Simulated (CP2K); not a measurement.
**BLYP-D3(BJ)/DZVP-MOLOPT-SR-GTH (core potential) run of C2H5BClF (SMILES BC(F)CCl)**

Aim: the vertical ionisation energy of C2H5BClF at BLYP-D3(BJ)/DZVP-MOLOPT-SR-GTH (core potential), from 2 runs. 

The results are computed with CP2K 2026.2.

1 further run of the same task is left out (set aside as unsound or not needed). Runs told in other sessions of the task aren't counted.

### Step 1. Starting point

The species is C2H5BClF (10 atoms), meant as a singlet with charge 0. As SMILES, `BC(F)CCl`. The coordinates come from a PBE0-D4/def2-TZVP relaxation. This is one conformer, not always the lowest.

Bond lengths: B1–C2 1.558 Å, C2–F3 1.386 Å, C2–C4 1.509 Å, C4–Cl5 1.782 Å, B1–H6 1.192 Å, B1–H7 1.195 Å, C2–H8 1.109 Å, C4–H9 1.090 Å, C4–H10 1.089 Å. Some angles: B1–C2–F3 113.9°, B1–C2–C4 115.3°, F3–C2–C4 109.7°, C2–C4–Cl5 112.6°, B1–C2–H8 102.6°, F3–C2–H8 107.0°, C4–C2–H8 107.5°, C2–B1–H6 120.8°, C2–B1–H7 118.2°, C2–C4–H9 110.7°.

### Step 2. The energy at BLYP-D3(BJ)/DZVP-MOLOPT-SR-GTH (core potential)

molecule.inp

```
&GLOBAL
    PROJECT_NAME molecule
    RUN_TYPE ENERGY
    PRINT_LEVEL MEDIUM
&END GLOBAL

&FORCE_EVAL
    METHOD QUICKSTEP
    &DFT
        BASIS_SET_FILE_NAME BASIS_MOLOPT
        POTENTIAL_FILE_NAME GTH_POTENTIALS
        ! Quickstep
        &QS
            METHOD GPW
            EPS_DEFAULT 1.0E-10
        &END QS
        &MGRID
            CUTOFF 400
            REL_CUTOFF 50
            NGRIDS 4
        &END MGRID
        &POISSON
            PERIODIC NONE
            POISSON_SOLVER MULTIPOLE
        &END POISSON
        ! SCF settings
        &SCF
            SCF_GUESS ATOMIC
            EPS_SCF 1.0E-06
            MAX_SCF 150
            ADDED_MOS 5
            &DIAGONALIZATION
                ALGORITHM STANDARD
            &END DIAGONALIZATION
            &MIXING
                METHOD BROYDEN_MIXING
                ALPHA 0.3
                NBUFFER 8
            &END MIXING
        &END SCF
        ! exchange and correlation
        &XC
            &XC_FUNCTIONAL BLYP
            &END XC_FUNCTIONAL
            &VDW_POTENTIAL
                POTENTIAL_TYPE PAIR_POTENTIAL
                &PAIR_POTENTIAL
                    TYPE DFTD3(BJ)
                    PARAMETER_FILE_NAME dftd3.dat
                    REFERENCE_FUNCTIONAL BLYP
                    R_CUTOFF 15
                &END PAIR_POTENTIAL
            &END VDW_POTENTIAL
        &END XC
        &PRINT
            &MOMENTS
                PERIODIC F
                REFERENCE COM
                MAX_MOMENT 1
            &END MOMENTS
            &MO ON
                ENERGIES T
                OCCUPATION_NUMBERS T
                NDIGITS 6
                &EACH
                    QS_SCF 0
                &END EACH
                ADD_LAST NUMERIC
            &END MO
            &HIRSHFELD OFF
            &END HIRSHFELD
        &END PRINT
    &END DFT
    &SUBSYS
        ! box in angstrom
        &CELL
            ABC 11.4 9.9 9.6
            PERIODIC NONE
        &END CELL
        &COORD
            B      4.181600     4.217800     4.486100
            C      5.669700     4.432700     4.893800
            F      6.011100     3.849200     6.103300
            C      6.146100     5.864400     4.867300
            Cl     7.919500     5.997300     4.973600
            H      3.480500     3.478700     5.104200
            H      3.783400     4.757200     3.496700
            H      6.219300     3.883300     4.102200
            H      5.739300     6.421300     5.711000
            H      5.840600     6.342300     3.937600
        &END COORD
        &KIND B
            BASIS_SET DZVP-MOLOPT-SR-GTH-q3
            POTENTIAL GTH-BLYP-q3
        &END KIND
        &KIND C
            BASIS_SET DZVP-MOLOPT-SR-GTH-q4
            POTENTIAL GTH-BLYP-q4
        &END KIND
        &KIND F
            BASIS_SET DZVP-MOLOPT-SR-GTH-q7
            POTENTIAL GTH-BLYP-q7
        &END KIND
        &KIND Cl
            BASIS_SET DZVP-MOLOPT-SR-GTH-q7
            POTENTIAL GTH-BLYP-q7
        &END KIND
        &KIND H
            BASIS_SET DZVP-MOLOPT-SR-GTH-q1
            POTENTIAL GTH-BLYP-q1
        &END KIND
    &END SUBSYS
&END FORCE_EVAL
```

Command:

```sh
OMP_NUM_THREADS=1 cp2k.psmp molecule.inp > molecule.out
```

Log:

```text
CP2K| version string:                                       CP2K version 2026.2
[...]
 GLOBAL| Method name                                                        CP2K
[...]
 GLOBAL| Run type                                                         ENERGY
[...]
 DFT| Spin restricted Kohn-Sham (RKS) calculation                            RKS
 DFT| Multiplicity                                                             1
[...]
 DFT| Charge                                                                   0
[...]
 FUNCTIONAL| BECKE88:
 FUNCTIONAL| LYP:
[...]
 QS| Method:                                                                 GPW
[...]
 QS| Density cutoff [a.u.]:                                                200.0
[...]
 QS| Relative density cutoff [a.u.]:                                        25.0
[...]
                             - Atoms:                                         10
[...]
                             - Spherical basis functions:                     90
[...]
 Number of electrons:                                                         30
[...]
     1 NoMix/Diag. 0.30E+00    1.1     1.33116583       -55.5211952383 -5.55E+01
[...]
    32 Broy./Diag. 0.30E+00    1.5     0.00000013       -56.2561827824  1.19E-05
  *** SCF run converged in    32 steps ***
[...]
  Overlap energy of the core charge distribution:               0.00000507256764
  Self energy of the core charge distribution:               -138.09504776564231
  Core Hamiltonian energy:                                     38.92198121168907
  Hartree energy:                                              56.74523881486488
  Exchange-correlation energy:                                -13.81303394670809
  Dispersion energy:                                           -0.01532616919267
  Total energy:                                               -56.25618278242150
[...]
                     Mulliken Population Analysis
 #  Atom  Element  Kind  Atomic population                           Net charge
       1     B        1          3.004034                             -0.004034
       2     C        2          3.972314                              0.027686
       3     F        3          7.205177                             -0.205177
       4     C        2          4.160163                             -0.160163
       5     Cl       4          7.052943                             -0.052943
       6     H        5          0.934283                              0.065717
       7     H        5          0.939123                              0.060877
       8     H        5          0.908559                              0.091441
       9     H        5          0.911355                              0.088645
      10     H        5          0.912049                              0.087951
 # Total charge                             30.000000                  0.000000
[...]
  Dipole moment [Debye]
    X= -0.1828327E+01 Y=  0.5394385E+00 Z= -0.1564139E+01  Total=      2.4658274
 ENERGY| Total FORCE_EVAL ( QS ) energy [hartree]            -56.256182782421497
[...]
```

Wall time 46 s (1 thread of Arm Neoverse V1, shared host); peak memory 1.5 GiB.

### Step 3. The doublet cation, same level

mol.inp

```
&force_eval
    method QS
    &dft
        basis_set_file_name BASIS_MOLOPT
        potential_file_name GTH_POTENTIALS
        charge 1
        multiplicity 2
        spin_polarized T
        # Quickstep
        &qs
            method GPW
            eps_default 1.0E-10
        &end qs
        &mgrid
            cutoff 400
            rel_cutoff 50
            ngrids 4
        &end mgrid
        &poisson
            periodic NONE
            poisson_solver MULTIPOLE
        &end poisson
        &scf
            scf_guess ATOMIC
            eps_scf 1.0E-05
            max_scf 40
            &ot
                minimizer DIIS
                preconditioner FULL_ALL
            &end ot
            &outer_scf
                eps_scf 1.0E-05
                max_scf 2
            &end outer_scf
        &end scf
        &xc
            &xc_functional BLYP
            &end xc_functional
            &vdw_potential
                potential_type PAIR_POTENTIAL
                &pair_potential
                    type DFTD3(BJ)
                    parameter_file_name dftd3.dat
                    reference_functional BLYP
                    r_cutoff 15
                &end pair_potential
            &end vdw_potential
        &end xc
        &print
            &moments
                periodic F
                reference COM
                max_moment 1
            &end moments
            &mo_cubes
                nlumo 2
                nhomo -1
                write_cube F
            &end mo_cubes
            &hirshfeld OFF
            &end hirshfeld
        &end print
    &end dft
    # atoms, cell and kinds
    &subsys
        # vacuum box
        &cell
            abc 11.4 9.9 9.6
            periodic NONE
        &end cell
        &coord
            B     -1.309200    -0.711700    -0.281200
            C      0.178900    -0.496800     0.126500
            F      0.520300    -1.080300     1.336000
            C      0.655300     0.934900     0.100000
            Cl     2.428700     1.067800     0.206300
            H     -2.010300    -1.450800     0.336900
            H     -1.707400    -0.172300    -1.270600
            H      0.728500    -1.046200    -0.665100
            H      0.248500     1.491800     0.943700
            H      0.349800     1.412800    -0.829700
        &end coord
        &topology
            &center_coordinates
            &end center_coordinates
        &end topology
        &kind B
            basis_set DZVP-MOLOPT-SR-GTH-q3
            potential GTH-BLYP-q3
        &end kind
        &kind C
            basis_set DZVP-MOLOPT-SR-GTH-q4
            potential GTH-BLYP-q4
        &end kind
        &kind F
            basis_set DZVP-MOLOPT-SR-GTH-q7
            potential GTH-BLYP-q7
        &end kind
        &kind Cl
            basis_set DZVP-MOLOPT-SR-GTH-q7
            potential GTH-BLYP-q7
        &end kind
        &kind H
            basis_set DZVP-MOLOPT-SR-GTH-q1
            potential GTH-BLYP-q1
        &end kind
    &end subsys
&end force_eval

&global
    project mol
    run_type ENERGY
    print_level MEDIUM
&end global
```

Command:

```sh
OMP_NUM_THREADS=1 cp2k.psmp mol.inp > mol.out
```

Log:

```text
CP2K| version string:                                       CP2K version 2026.2
[...]
 GLOBAL| Method name                                                        CP2K
[...]
 GLOBAL| Run type                                                         ENERGY
[...]
 DFT| Spin unrestricted (spin-polarized) Kohn-Sham calculation               UKS
 DFT| Multiplicity                                                             2
[...]
 DFT| Charge                                                                   1
[...]
 FUNCTIONAL| BECKE88:
 FUNCTIONAL| LYP:
[...]
 QS| Method:                                                                 GPW
[...]
 QS| Density cutoff [a.u.]:                                                200.0
[...]
 QS| Relative density cutoff [a.u.]:                                        25.0
[...]
                             - Atoms:                                         10
[...]
                             - Spherical basis functions:                     90
[...]
 Number of electrons:                                                         15
[...]
     1 OT DIIS     0.15E+00    2.2     0.07895282       -53.2700145590 -5.33E+01
[...]
    24 OT DIIS     0.15E+00    2.2     0.00000930       -55.8853182355 -3.90E-07
  *** SCF run converged in    24 steps ***
[...]
  Overlap energy of the core charge distribution:               0.00000507256764
  Self energy of the core charge distribution:               -138.09504776564231
  Core Hamiltonian energy:                                     38.45821681165019
  Hartree energy:                                              57.21393761431882
  Exchange-correlation energy:                                -13.44710379920919
  Dispersion energy:                                           -0.01532616919267
  Total energy:                                               -55.88531823550753
[...]
                     Mulliken Population Analysis
 #  Atom  Element  Kind  Atomic population (alpha,beta) Net charge  Spin moment
       1     B        1         1.453928     1.330520     0.215552     0.123409
       2     C        2         2.058247     1.899126     0.042628     0.159121
       3     F        3         3.599949     3.452924    -0.052872     0.147025
       4     C        2         2.062549     2.041460    -0.104010     0.021089
       5     Cl       4         3.564851     3.072380     0.362769     0.492471
       6     H        5         0.469594     0.437621     0.092785     0.031973
       7     H        5         0.465078     0.452337     0.082585     0.012741
       8     H        5         0.441259     0.434958     0.123783     0.006301
       9     H        5         0.442401     0.439771     0.117828     0.002631
      10     H        5         0.442144     0.438905     0.118952     0.003239
 # Total charge and spin       15.000000    14.000000     1.000000     1.000000
[...]
  Dipole moment [Debye]
    X= -0.2597808E+01 Y=  0.7211409E+00 Z= -0.2323290E+01  Total=      3.5589784
[...]
 HOMO - LUMO gap [eV] :    0.167266
 ENERGY| Total FORCE_EVAL ( QS ) energy [hartree]            -55.885318235507533
[...]
```

Wall time 2.5 min (1 thread of Arm Neoverse V1, shared host); peak memory 1.1 GiB.

### Step 4. What came out

At BLYP-D3(BJ)/DZVP-MOLOPT-SR-GTH (core potential):

| quantity | value |
| --- | --- |
| singlet C2H5BClF: total energy | -56.25618 Eh |
| singlet C2H5BClF: dipole moment | 2.47 D |
| singlet C2H5BClF: HOMO energy | -6.80 eV |
| singlet C2H5BClF: LUMO energy | -2.75 eV |
| singlet C2H5BClF: HOMO–LUMO gap | 4.05 eV |
| singlet C2H5BClF: dispersion energy | -40.24 kJ/mol |
| doublet cation: total energy | -55.88532 Eh |
| doublet cation: HOMO energy (highest over α and β) | -13.42 eV |
| doublet cation: LUMO energy (lowest over α and β) | -13.25 eV |
| doublet cation: dispersion energy | -40.24 kJ/mol |
| doublet cation: ⟨S²⟩ | 0.752 |
| vertical ionisation energy (to the doublet cation) | 10.092 eV |

The vertical ionisation energy comes to 10.09 eV (233 kcal/mol). The negative HOMO energy of the first species, 6.80 eV, lies 3.29 eV below that difference.
